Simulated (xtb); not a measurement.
# GFN2-xTB run of C3H6OSe (SMILES CC([SeH])C=O)

Aim: the vertical singlet–triplet gap of C3H6OSe at GFN2-xTB, from 2 runs. 

The calculation is run with xtb 6.7.1.

16 further runs of the same task are left out: 16 set aside as unsound or not needed.

### Step 1. The structure to begin with

The species is C3H6OSe (11 atoms), meant as a singlet with charge 0. SMILES: `CC([SeH])C=O`. The shape comes from GFN2-xTB, which is rough for such elements, and wasn't checked as a minimum. This is one conformer, not always the lowest.

Bond lengths: C1–C2 1.512 Å, C2–Se3 2.009 Å, C2–C4 1.496 Å, C4–O5 1.200 Å, C1–H6 1.088 Å, C1–H7 1.089 Å, C1–H8 1.089 Å, C2–H9 1.093 Å, Se3–H10 1.448 Å, C4–H11 1.108 Å. Some angles: C1–C2–Se3 112.1°, C1–C2–C4 114.8°, Se3–C2–C4 101.3°, C2–C4–O5 124.9°, C1–C2–H9 112.8°, Se3–C2–H9 103.3°, C4–C2–H9 111.2°, C2–C1–H6 111.0°, C2–C1–H7 110.0°, C2–C1–H8 109.4°.

### Step 2. Energy and forces at GFN2-xTB

File .CHRG:

```
0
```

File .UHF:

```
0
```

File mol.xyz:

```xyz
11

C     -0.28092000     0.54679000     1.12830000
C      0.25867000    -0.48175000     0.16004000
Se     1.92379000     0.15203000    -0.76783000
C     -0.63286000    -0.77489000    -1.00516000
O     -1.55307000    -0.08949000    -1.35565000
H      0.48440000     0.85485000     1.83732000
H     -0.63927000     1.41857000     0.58371000
H     -1.11871000     0.12127000     1.67829000
H      0.58014000    -1.40259000     0.65431000
H      1.30569000     1.33036000    -1.33875000
H     -0.32786000    -1.67513000    -1.57458000
```

Run with:

```
xtb mol.xyz --grad --gfn 2 --json > mol.out
```

The program printed:

```text
* xtb version 6.7.1
[...]
          :  # basis functions                  32          :
[...]
          :  # electrons                        30          :
[...]
          :  Hamiltonian                  GFN2-xTB          :
[...]
          :  net charge                          0          :
          :  unpaired electrons                  0          :
[...]
   *** convergence criteria satisfied after 11 iterations ***
[...]
         ::                     SUMMARY                     ::
         :::::::::::::::::::::::::::::::::::::::::::::::::::::
         :: total energy             -16.687713507544 Eh    ::
         :: gradient norm              0.000940832767 Eh/a0 ::
         :: HOMO-LUMO gap              2.831265804353 eV    ::
         ::.................................................::
         :: SCC energy               -16.850829874771 Eh    ::
         :: -> isotropic ES            0.023592205450 Eh    ::
         :: -> anisotropic ES          0.002151513726 Eh    ::
         :: -> anisotropic XC          0.006400023945 Eh    ::
         :: -> dispersion             -0.006875929074 Eh    ::
         :: repulsion energy           0.163116367226 Eh    ::
         :: add. restraining           0.000000000000 Eh    ::
         :: total charge              -0.000000000000 e     ::
         :::::::::::::::::::::::::::::::::::::::::::::::::::::
[...]
        15        2.0000           -0.3892686             -10.5925 (HOMO)
        16                         -0.2852215              -7.7613 (LUMO)
[...]
     #   Z          covCN         q      C6AA      α(0)
     1   6 C        3.774    -0.103    22.500     6.759
     2   6 C        3.835     0.001    20.545     6.449
     3  34 Se       2.030    -0.191   242.207    27.118
     4   6 C        2.883     0.211    23.553     7.956
     5   8 O        0.856    -0.325    20.246     6.033
     6   1 H        0.925     0.058     2.223     2.332
     7   1 H        0.925     0.067     2.123     2.278
     8   1 H        0.925     0.056     2.250     2.346
     9   1 H        0.924     0.062     2.180     2.309
    10   1 H        0.924     0.144     1.433     1.872
    11   1 H        0.922     0.022     2.705     2.572
[...]
     #   Z sym  total        # sym  WBO       # sym  WBO       # sym  WBO
 ---------------------------------------------------------------------------
     1   6 C    3.991 --     2 C    1.021     6 H    0.980     7 H    0.979
                             8 H    0.973
     2   6 C    3.978 --     1 C    1.021     4 C    1.013     9 H    0.945
                             3 Se   0.924
     3  34 Se   2.117 --    10 H    0.966     2 C    0.924
     4   6 C    3.926 --     5 O    1.891     2 C    1.013    11 H    0.929
     5   8 O    2.101 --     4 C    1.891
     6   1 H    0.997 --     1 C    0.980
     7   1 H    0.996 --     1 C    0.979
     8   1 H    0.997 --     1 C    0.973
     9   1 H    0.996 --     2 C    0.945
    10   1 H    0.979 --     3 Se   0.966
    11   1 H    1.000 --     4 C    0.929
[...]
molecular dipole:
                 x           y           z       tot (Debye)
 q only:        0.330      -0.001       0.588
   full:        0.209      -0.240       0.697       1.948
molecular quadrupole (traceless):
[...]
          | TOTAL ENERGY              -16.687713507544 Eh   |
          | GRADIENT NORM               0.000940832767 Eh/α |
          | HOMO-LUMO GAP               2.831265804353 eV   |
           -------------------------------------------------
[...]
```

Standard error:

```text
normal termination of xtb
```

Run time: 0.029 s. Hardware: 1 thread of Intel Xeon 6975P-C (Granite Rapids), shared host.

### Step 3. The triplet at the same level

File input.inp:

```
$chrg 0
$spin 2
$end
```

File struc.xyz:

```xyz
11

C     -0.280920     0.546790     1.128300
C      0.258670    -0.481750     0.160040
Se     1.923790     0.152030    -0.767830
C     -0.632860    -0.774890    -1.005160
O     -1.553070    -0.089490    -1.355650
H      0.484400     0.854850     1.837320
H     -0.639270     1.418570     0.583710
H     -1.118710     0.121270     1.678290
H      0.580140    -1.402590     0.654310
H      1.305690     1.330360    -1.338750
H     -0.327860    -1.675130    -1.574580
```

Run with:

```
xtb struc.xyz --grad --input input.inp --gfn2 --parallel 1 | tee xtb.out
```

The program printed, shortened:

```text
* xtb version 6.7.1
[...]
          :  # basis functions                  32          :
[...]
          :  # electrons                        30          :
[...]
          :  Hamiltonian                  GFN2-xTB          :
[...]
          :  net charge                          0          :
          :  unpaired electrons                  2          :
[...]
   *** convergence criteria satisfied after 14 iterations ***
[...]
         ::                     SUMMARY                     ::
         :::::::::::::::::::::::::::::::::::::::::::::::::::::
         :: total energy             -16.568908934266 Eh    ::
         :: gradient norm              0.119092346286 Eh/a0 ::
         :: HOMO-LUMO gap              1.470173553655 eV    ::
         ::.................................................::
         :: SCC energy               -16.732025301492 Eh    ::
         :: -> isotropic ES            0.022239714609 Eh    ::
         :: -> anisotropic ES          0.000717475856 Eh    ::
         :: -> anisotropic XC          0.003558872309 Eh    ::
         :: -> dispersion             -0.006909048160 Eh    ::
         :: repulsion energy           0.163116367226 Eh    ::
         :: add. restraining           0.000000000000 Eh    ::
         :: total charge               0.000000000000 e     ::
         :::::::::::::::::::::::::::::::::::::::::::::::::::::
[...]
        16        1.0000           -0.2745836              -7.4718 (HOMO)
        17                         -0.2205557              -6.0016 (LUMO)
[...]
molecular dipole:
                 x           y           z       tot (Debye)
 q only:        0.649       0.066       0.576
   full:        0.281      -0.206       0.743       2.087
molecular quadrupole (traceless):
[...]
          | TOTAL ENERGY              -16.568908934266 Eh   |
          | GRADIENT NORM               0.119092346286 Eh/α |
          | HOMO-LUMO GAP               1.470173553655 eV   |
           -------------------------------------------------
[...]
```

Standard error:

```text
normal termination of xtb
```

Wall time 0.034 s (1 thread of Intel Xeon 6975P-C (Granite Rapids), shared host).

### Step 4. What came out

At GFN2-xTB:

| quantity | value |
| --- | --- |
| singlet: total energy | -16.68771 Eh |
| singlet: dipole moment | 1.95 D |
| singlet: HOMO energy | -10.59 eV |
| singlet: LUMO energy | -7.76 eV |
| singlet: HOMO–LUMO gap | 2.83 eV |
| singlet: dispersion energy | -18.05 kJ/mol |
| singlet: largest force on an atom | 0.029 eV/Å |
| singlet: mean polarisability (D4 model) | 68.0 bohr³ |
| triplet: total energy | -16.56891 Eh |
| triplet: dipole moment | 2.09 D |
| triplet: HOMO energy (partly filled) | -7.47 eV |
| triplet: LUMO energy | -6.00 eV |
| triplet: dispersion energy | -18.14 kJ/mol |
| triplet: largest force on an atom | 3.329 eV/Å |
| triplet: mean polarisability (D4 model) | 68.1 bohr³ |
| vertical energy of the triplet above the singlet | 3.233 eV |

In words: The method runs without spin polarisation, so open shells lack the exchange term that lowers high spin: such gaps come out too high and can have the wrong sign. At this shape the triplet lies 3.23 eV (75 kcal/mol) above the singlet. Mulliken charges (singlet) run from -0.33 on O5 to +0.21 on C4. Mulliken charges (triplet) run from -0.33 on O5 to +0.15 on C4.
